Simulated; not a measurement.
# RbNa2: what a guessed cell relaxes into, part 2 of 2

Aim: relax a trial structure of RbNa2 and see where it ends.

DFT PBE, scalar-relativistic, plane waves, PAW.

**4. Relaxation on the finer mesh**

The end of the coarse run is made exact in the group found at a tolerance of 0.06 Å and reduced to its primitive cell.

The input, input.yaml:

```yaml
crystal:
  lattice:
    - [0.0, 4.5884820327, 4.5884820327]
    - [4.5884820327, 0.0, 4.5884820327]
    - [4.5884820327, 4.5884820327, 0.0]
  atoms:
    - { symbol: Rb, position: [0.5, 0.5, 0.5] }
    - { symbol: Na, position: [0.75, 0.75, 0.75] }
    - { symbol: Na, position: [0.25, 0.25, 0.25] }
basis:
  ecutwfc: 420
kpoints:
  mp_grid: { grid: [10, 10, 10] }
hamiltonian:
  xc: pbe
scf:
  occupations: { method: gaussian, width: 0.1 }
output:
  forces: true
  stress: true
  eigenvalues: true
  write_density: true
  write_potential: true
  elf: true
  volumetric_format: npy
relax:
  adjacent_minimum: "off"
  f_tol: 0.01
  max_steps: 80
  cell: { stress_tol: 0.05 }
```

Run with:

```console
> dft run input.yaml --threads 1 --pin off --max-ram 2560MiB --backend cpu --events-out ev --progress --plain --runs-dir out
```

What it wrote:

```text
Warning: RAYON_NUM_THREADS=1 ignored (pool sized by the plan → 1); use --threads N
Engine: dft, aarch64-unknown-linux-gnu
Pseudopotentials: kind: paw
Pseudopotential: Rb, paw, valence charge 9, recommended cutoff 420 eV (normal), Rb.paw
Pseudopotential: Na, paw, valence charge 9, recommended cutoff 420 eV (normal), Na.paw
Functional definition: PBE
  parameter kappa = 0.804
  parameter beta = 0.06672455060314922
  exchange = pbe_x(kappa = kappa, mu = beta*pi^2/3)
  correlation = pbe_c(beta = beta)
Crystal: 3 atoms, lattice volume = 193.213 Å³
Basis set: ecut = 420 eV, 3767 PW (Γ), exchange–correlation on 90×90×90 points (8 copies of the dense FFT grid, shifted against one another)
Bands: 18, of which v1, the nominal top of the filled ones, is band 14 counted from 1 (13 counted from 0)
Symmetry: 48 space group operations
Space group: Fm-3m (ITA 225), of the structure as read, at distance tolerance 5.8e-5 Å
k-points: 47 of 1000
Non-local potential: Rb, projectors of the file, l = 0: 3, l = 1: 2, l = 2: 2
Non-local potential: Na, projectors of the file, l = 0: 3, l = 1: 2, l = 2: 1
PAW form: soft (Blöchl's): semilocal exchange-correlation on the pseudo side does not see the compensation charge
PAW one-centre angular grid: Rb, 110 points (default); XC on 64 Gauss nodes
PAW one-centre angular grid: Na, 110 points (default); XC on 64 Gauss nodes
Initial density: superposition of atomic densities (neutral atoms: chi_scale 0, normalization atom), corrected by the library's trained network
Initial wavefunctions: pseudopotential atomic-orbital guess
Functional: x = pbe(κ = 0.804, μ = 0.2195149727645171), c = pbe(β = 0.06672455060314922)
SCF iter   1: F=—  HF=-6239.508669 eV  |F-HF|=—  |Δ(HF+E_count)|=         —  Δρ=1.37e-3  dr2=1.28e-2  ethr=1.77e-3  ⟨swp⟩=6.2  Hψ=4288  notcnv=0
preconditioner: auto → LDOS  [metal: Δε(μ)=0.024 eV  Ē_g=2.563 eV  σ=0.100 eV  W_gap=0.13  n_scr=26 (ndim 8)  ℏωp=4.6 eV  f_vac=0.014  D(μ)=2.35/eV (n_scr^D=14)  β→1.0]
SCF iter   2: F=—  HF=-6239.503995 eV  |F-HF|=—  |Δ(HF+E_count)|=   4.67e-3  Δρ=9.19e-4  dr2=1.81e-3  ethr=4.73e-5  ⟨swp⟩=2.0  Hψ=1752  notcnv=0  defer=1
SCF iter   3: F=—  HF=-6239.503976 eV  |F-HF|=—  |Δ(HF+E_count)|=   1.93e-5  Δρ=6.67e-4  dr2=6.11e-4  ethr=6.70e-6  ⟨swp⟩=2.0  Hψ=1257  notcnv=0  defer=1
SCF iter   4: F=—  HF=-6239.503700 eV  |F-HF|=—  |Δ(HF+E_count)|=   2.76e-4  Δρ=9.51e-5  dr2=2.61e-5  ethr=2.26e-6  ⟨swp⟩=2.0  Hψ=1468  notcnv=0  defer=1
SCF iter   5: F=—  HF=-6239.503750 eV  |F-HF|=—  |Δ(HF+E_count)|=   5.07e-5  Δρ=2.55e-5  dr2=2.11e-6  ethr=9.67e-8  ⟨swp⟩=3.0  Hψ=1496  notcnv=0  defer=1
SCF iter   6: F=-6239.503751 eV  HF=-6239.503751 eV  |F-HF|=7.14e-9  |Δ(HF+E_count)|=   7.68e-7  Δρ=3.78e-6  dr2=6.76e-8  ethr=3.70e-10  ⟨swp⟩=10.3  Hψ=6778  notcnv=0
SCF 1 converged in 6 iterations: F = -6239.503751 eV  dr2 = 6.76e-8
relax step   1: F+E_penalty+E_count = -6239.50375124 eV  Δ(F+E_penalty+E_count) = +0.000e0 eV  max|allowed force component| = 9.637e-19 eV/Å  Δτ_max = 0.0000 Å  P = +0.106 GPa  Ω = 193.213 Å³  (6 SCF iters, dr2 threshold 1.00e-7 eV, accepted)
Crystal: 3 atoms, lattice volume = 193.951 Å³
Initial density: handed on by an earlier stage of this run
Initial wavefunctions: those handed on with the density
iter 1 solved again at ethr=1.51e-8 eV; its pass at ethr=3.10e-3 eV (dr2=4.09e-6 eV) is discarded
SCF iter   1: F=—  HF=-6239.504203 eV  |F-HF|=—  |Δ(HF+E_count)|=         —  Δρ=1.35e-5  dr2=1.14e-6  ethr=1.51e-8  ⟨swp⟩=3.0  Hψ=5296  notcnv=0
preconditioner: auto → LDOS  [metal: Δε(μ)=0.022 eV  Ē_g=2.547 eV  σ=0.100 eV  W_gap=0.12  n_scr=26 (ndim 8)  ℏωp=4.6 eV  f_vac=0.030  D(μ)=2.38/eV (n_scr^D=14)  β→1.0]
SCF iter   2: F=—  HF=-6239.504204 eV  |F-HF|=—  |Δ(HF+E_count)|=   5.57e-7  Δρ=8.48e-6  dr2=1.71e-7  ethr=4.22e-9  ⟨swp⟩=2.0  Hψ=1340  notcnv=0
SCF iter   3: F=—  HF=-6239.504204 eV  |F-HF|=—  |Δ(HF+E_count)|=   1.02e-8  Δρ=6.90e-6  dr2=5.75e-8  ethr=1.04e-10  ⟨swp⟩=9.9  Hψ=5811  notcnv=0
SCF iter   4: F=-6239.504204 eV  HF=-6239.504204 eV  |F-HF|=7.42e-10  |Δ(HF+E_count)|=   3.22e-8  Δρ=6.24e-7  dr2=2.02e-9  ethr=1.04e-10  ⟨swp⟩=7.9  Hψ=4620  notcnv=0
SCF 2 converged in 4 iterations: F = -6239.504204 eV  dr2 = 2.02e-9
relax step   2: F+E_penalty+E_count = -6239.50420354 eV  Δ(F+E_penalty+E_count) = -4.523e-4 eV  max|allowed force component| = 3.132e-18 eV/Å  Δτ_max = 0.0000 Å  P = +0.093 GPa  Ω = 193.951 Å³  energy of the carried Pulay correction = -4.218e-6 eV  (4 SCF iters, dr2 threshold 2.80e-8 eV, accepted)
Crystal: 3 atoms, lattice volume = 199.227 Å³
Basis set: ecut = 420 eV, 3839 PW (Γ), exchange–correlation on 90×90×90 points (8 copies of the dense FFT grid, shifted against one another)
iter 1 solved again at ethr=1.59e-7 eV; its pass at ethr=3.10e-3 eV (dr2=4.29e-5 eV) is discarded
SCF iter   1: F=—  HF=-6239.505680 eV  |F-HF|=—  |Δ(HF+E_count)|=         —  Δρ=8.80e-5  dr2=3.82e-5  ethr=1.59e-7  ⟨swp⟩=2.6  Hψ=5762  notcnv=0
preconditioner: auto → LDOS  [metal: Δε(μ)=0.025 eV  Ē_g=2.517 eV  σ=0.100 eV  W_gap=0.14  n_scr=26 (ndim 8)  ℏωp=4.6 eV  f_vac=0.034  D(μ)=2.36/eV (n_scr^D=14)  β→1.0]
SCF iter   2: F=—  HF=-6239.505686 eV  |F-HF|=—  |Δ(HF+E_count)|=   5.86e-6  Δρ=6.20e-5  dr2=5.88e-6  ethr=1.42e-7  ⟨swp⟩=2.0  Hψ=1482  notcnv=0
SCF iter   3: F=—  HF=-6239.505725 eV  |F-HF|=—  |Δ(HF+E_count)|=   3.96e-5  Δρ=3.69e-5  dr2=1.79e-6  ethr=2.18e-8  ⟨swp⟩=2.0  Hψ=1481  notcnv=0
SCF iter   4: F=—  HF=-6239.505724 eV  |F-HF|=—  |Δ(HF+E_count)|=   9.45e-7  Δρ=3.75e-6  dr2=7.63e-8  ethr=6.62e-9  ⟨swp⟩=2.0  Hψ=1284  notcnv=0
SCF iter   5: F=-6239.505724 eV  HF=-6239.505724 eV  |F-HF|=9.94e-10  |Δ(HF+E_count)|=   2.37e-8  Δρ=9.70e-7  dr2=3.04e-9  ethr=7.93e-11  ⟨swp⟩=10.0  Hψ=5233  notcnv=0
SCF 3 converged in 5 iterations: F = -6239.505724 eV  dr2 = 3.04e-9
relax step   3: F+E_penalty+E_count = -6239.50572433 eV  Δ(F+E_penalty+E_count) = -1.521e-3 eV  max|allowed force component| = 1.156e-18 eV/Å  Δτ_max = 0.0000 Å  P = +0.003 GPa  Ω = 199.227 Å³  energy of the carried Pulay correction = -3.394e-5 eV  (5 SCF iters, dr2 threshold 2.14e-8 eV, accepted)
Initial wavefunctions: pseudopotential atomic-orbital guess (no wavefunctions were taken with the density)
iter 1 solved again at ethr=1.26e-7 eV; its pass at ethr=3.10e-3 eV (dr2=3.39e-5 eV) is discarded
SCF iter   1: F=—  HF=-6239.501310 eV  |F-HF|=—  |Δ(HF+E_count)|=         —  Δρ=1.79e-4  dr2=1.79e-5  ethr=1.26e-7  ⟨swp⟩=3.6  Hψ=7131  notcnv=0
SCF iter   2: F=—  HF=-6239.505702 eV  |F-HF|=—  |Δ(HF+E_count)|=   4.39e-3  Δρ=2.16e-5  dr2=4.86e-6  ethr=6.65e-8  ⟨swp⟩=3.0  Hψ=986  notcnv=0
SCF iter   3: F=—  HF=-6239.505692 eV  |F-HF|=—  |Δ(HF+E_count)|=   1.06e-5  Δρ=1.63e-5  dr2=1.93e-6  ethr=1.80e-8  ⟨swp⟩=2.0  Hψ=920  notcnv=0
SCF iter   4: F=—  HF=-6239.505747 eV  |F-HF|=—  |Δ(HF+E_count)|=   5.57e-5  Δρ=3.27e-6  dr2=4.62e-8  ethr=7.15e-9  ⟨swp⟩=2.0  Hψ=921  notcnv=0
SCF iter   5: F=—  HF=-6239.505748 eV  |F-HF|=—  |Δ(HF+E_count)|=   5.14e-7  Δρ=1.59e-6  dr2=2.67e-8  ethr=1.71e-10  ⟨swp⟩=2.0  Hψ=962  notcnv=0
SCF iter   6: F=—  HF=-6239.505748 eV  |F-HF|=—  |Δ(HF+E_count)|=   8.33e-9  Δρ=4.26e-7  dr2=1.25e-9  ethr=9.90e-11  ⟨swp⟩=2.0  Hψ=919  notcnv=0
SCF iter   7: F=—  HF=-6239.505748 eV  |F-HF|=—  |Δ(HF+E_count)|=  3.02e-10  Δρ=9.60e-8  dr2=7.91e-11  ethr=4.64e-12  ⟨swp⟩=2.7  Hψ=1331  notcnv=0
SCF iter   8: F=-6239.505748 eV  HF=-6239.505748 eV  |F-HF|=1.82e-12  |Δ(HF+E_count)|=  4.18e-11  Δρ=8.24e-9  dr2=4.18e-13  ethr=1.00e-12  ⟨swp⟩=6.3  Hψ=3383  notcnv=0
SCF 4 converged in 8 iterations: F = -6239.505748 eV  dr2 = 4.18e-13
relax step   4: F+E_penalty+E_count = -6239.50574791 eV  Δ(F+E_penalty+E_count) = -2.357e-5 eV  max|allowed force component| = 2.313e-18 eV/Å  Δτ_max = 0.0000 Å  P = +0.003 GPa  Ω = 199.227 Å³  stress off target by 2.77e-3 GPa  SCF on the basis re-selected at this cell (its energy is not comparable with the rows above)  (8 SCF iters)
basis re-selected at this cell: Δ(F+E_penalty+E_count) = -2.357e-5 eV, ΔP = -0.001 GPa vs the last step (what re-selecting the basis moved, of the pressure what is left beyond the Pulay correction that the steps carried, after the strain that the cell walked since its last selection, with what the two solves' SCF thresholds leave and, on support functions, any second-order correction that the steps lacked; it is no measure of the basis error at this ecutwfc). This SCF's stress stands 2.77e-3 GPa from its target on what of the cell is left free (relax.cell.stress_tol is 5.00e-2 GPa) and its largest allowed force component is 2.31e-18 eV/Å (relax.f_tol is 1.00e-2 eV/Å): within both
SCF converged after 8 iterations
Free energy (F): -6239.505748 eV
Harris-Foulkes:  -6239.505748 eV  (|F-HF|=1.82e-12)
Internal energy: -6239.493917 eV  (E = F + TS)
E sigma→0 (E₀):  -6239.499832 eV
Entropy (-TS):   -0.011831 eV (-3.944 meV/atom)
Fermi energy:    1.010458 eV
--- Per-component energies (eV) ---
  E_band       = -628.417671
  E_kinetic    = 430.850035
  E_local      = -3927.436592  (includes V_loc(G=0)·N_el)
  E_nonlocal   = 403.693212
  E_hartree    = 1407.206285
  E_xc         = -205.280377
  E_vxc        = -232.821227  (∫ρ·V_xc dr)
  E_paw        = -3144.451143  (= ΣΔE_a)
  E_vpaw       = -117.115594  (= ΣTr[D̂ρ^β])
  E_aug_tail   = -0.000061  (compensation charges beyond the density's cutoff)
  E_ewald      = -1204.075276
  E_smearing   = -0.011831  (= −TS)
  E_closure    = -0.000000  (closes the sum)
  Σ components = -6239.505748   (vs F -6239.505748, Δ=0.00e0)
--- Forces (eV/Å), atoms counted from 1 ---
  atom   1  Rb     0.00000000    -0.00000000    -0.00000000
  atom   2  Na     0.00000000     0.00000000     0.00000000
  atom   3  Na     0.00000000    -0.00000000    -0.00000000
  max |Σ_I F_I| component: 5.20e-18 eV/Å
--- Stress (GPa, compression-positive) ---
        0.002766       0.000000       0.000000
        0.000000       0.002766       0.000000
        0.000000       0.000000       0.002766
  P = ⅓ Tr σ = 0.0028 GPa (0.028 kbar)
--- Band table (eV; the first three rows and the last of 47) ---
  k-point 0: bands = ["-52.4680", "-52.4680", "-27.7113", "-24.3887", "-24.3887", "-24.3887", "-24.3874", "-24.3874", "-24.3874", "-11.8120", "-11.8120", "-11.8120", "-1.2452", "2.7621", "2.7621", "2.7621", "3.8200", "4.2018"]
  k-point 1: bands = ["-52.4680", "-52.4680", "-27.7113", "-24.3886", "-24.3886", "-24.3886", "-24.3874", "-24.3874", "-24.3874", "-11.8126", "-11.8121", "-11.8121", "-1.1866", "2.4481", "2.7767", "2.7767", "4.0560", "4.0560"]
  k-point 2: bands = ["-52.4680", "-52.4680", "-27.7113", "-24.3885", "-24.3885", "-24.3885", "-24.3875", "-24.3875", "-24.3875", "-11.8142", "-11.8123", "-11.8123", "-1.0131", "1.8843", "2.8106", "2.8106", "3.8391", "3.8391"]
  k-point 46: bands = ["-52.4680", "-52.4680", "-27.7113", "-24.3889", "-24.3888", "-24.3883", "-24.3878", "-24.3872", "-24.3872", "-11.8169", "-11.8157", "-11.8143", "0.6767", "0.9361", "1.0833", "1.4997", "3.3253", "4.0162"]
--- Relaxed structure (3 steps of the walk, 3 accepted, 1 SCFs on fresh bases) ---
  F+E_penalty+E_count = -6239.50574791 eV   max|allowed force component| = 2.313e-18 eV/Å   (the final SCF, on the basis selected at the relaxed cell)
  cell:  # Å, volume = 199.2267 Å³
    - [-1.353458196237891e-33, 4.635599090214397, 4.635599090214397]
    - [4.635599090214397, -1.0795819494697531e-33, 4.635599090214397]
    - [4.635599090214397, 4.635599090214397, -3.6941447238493034e-34]
  atoms:
    - { symbol: Rb, position: [0.5, 0.5, 0.5] }
    - { symbol: Na, position: [0.75, 0.75, 0.75] }
    - { symbol: Na, position: [0.25, 0.25, 0.25] }
```

Run time: 67 s. Hardware: 1 thread of Arm Neoverse N1, shared host; peak memory 0.48 GiB.

Step by step:

| step | energy from step 1 (eV/cell) | largest force component (eV/Å) | pressure (GPa) | volume (Å³) |
| --- | --- | --- | --- | --- |
| 1 | 0.0000 | 0.0000 | 0.11 | 193.21 |
| 2 | -0.0005 | 0.0000 | 0.09 | 193.95 |
| 3 | -0.0020 | 0.0000 | 0.00 | 199.23 |
| 4 | -0.0020 | 0.0000 | 0.00 | 199.23 |

Step 1 is the start. Step 4 repeats the geometry before it on a plane-wave basis chosen anew for that cell, so its energy need not be comparable with the rows above.

Lengths and angles in the start's conventional setting:

|  | before | after | change |
| --- | --- | --- | --- |
| a (Å) | 9.177 | 9.271 | +1.0 % |
| b (Å) | 9.177 | 9.271 | +1.0 % |
| c (Å) | 9.177 | 9.271 | +1.0 % |
| volume (Å³/atom) | 64.40 | 66.41 | +3.1 % |
| shortest distance (Å) | 3.974 | 4.015 | +1.0 % |
| space group (0.01 Å) | Fm-3m | Fm-3m | same |

Forces and stress were held to the start's 48 operations: a distortion of lower symmetry was not tested.

Axes a, b and c in the maps are those of this run's conventional cell (a, b, c = 9.271, 9.271, 9.271 Å).

Density in a lattice plane of the grid's cell (edges 9.27 and 9.27 Å, at 0.250 of the third edge), which holds Na.

Ten even steps from '0' (0.01 e/Å³) to '9' (17.98 e/Å³):
```
000000000000000000000000
000000000000000000000000
000000000000000000000000
000001310000000001310000
000004940000000004940000
000001310000000001310000
000000000000000000000000
000000000000000000000000
000000000000000000000000
000000000000000000000000
000000000000000000000000
000000000000000000000000
000000000000000000000000
000001310000000001310000
000004940000000004940000
000001310000000001310000
000000000000000000000000
000000000000000000000000
000000000000000000000000
000000000000000000000000
```
Columns run along the first of these edges and rows up along the second, over one cell in 24 and 20 even steps from the bottom left corner. Atoms in the plane (fractional): Na at (0.25, 0.75), Na at (0.75, 0.25), Na at (0.25, 0.25), Na at (0.75, 0.75).

ELF in the same plane.

Ten even steps from '0' (0.03) to '9' (0.64):
```
113688888631113688888631
345631013654345631013654
676100100167676100100167
994028982049994028982049
992058385029992058385029
994028982049994028982049
676100100167676100100167
345631013654345631013654
113688888631113688888631
012579997521012579997521
113688888631113688888631
345631013654345631013654
676100100167676100100167
994028982049994028982049
992058385029992058385029
994028982049994028982049
676100100167676100100167
345631013654345631013654
113688888631113688888631
012579997521012579997521
```
Columns run along the first of these edges and rows up along the second, over one cell in 24 and 20 even steps from the bottom left corner. Atoms in the plane (fractional): Na at (0.25, 0.75), Na at (0.75, 0.25), Na at (0.25, 0.25), Na at (0.75, 0.75).

Both are smooth fields of the valence electrons: close to the nuclei they are not physical.

The highest ELF values outside the cores: 0.65 between the atoms, 2.3 Å from Na.

**5. Summary of results**

The summary covers parts 1 to 2. Changes of volume or cell count from the first structure of part 1.

| quantity | value |
| --- | --- |
| symmetry at the end (tolerance 0.05 Å) | space group Fm-3m (No. 225) |
| conventional cell | a = 9.271 Å, b = 9.271 Å, c = 9.271 Å, α = 90.00°, β = 90.00°, γ = 90.00° |
| volume | 66.41 Å³/atom |
| energy over the elements | +0.23 eV/atom |
| gap on the mesh | none (metal) |

The space group Fm-3m (No. 225) is kept, and the volume per atom grows by 147.7 % from the first guess. The formation energy is positive, so the separate elements lie lower. No finished test with a distortion of lower symmetry is shown, so the end may be a saddle point.
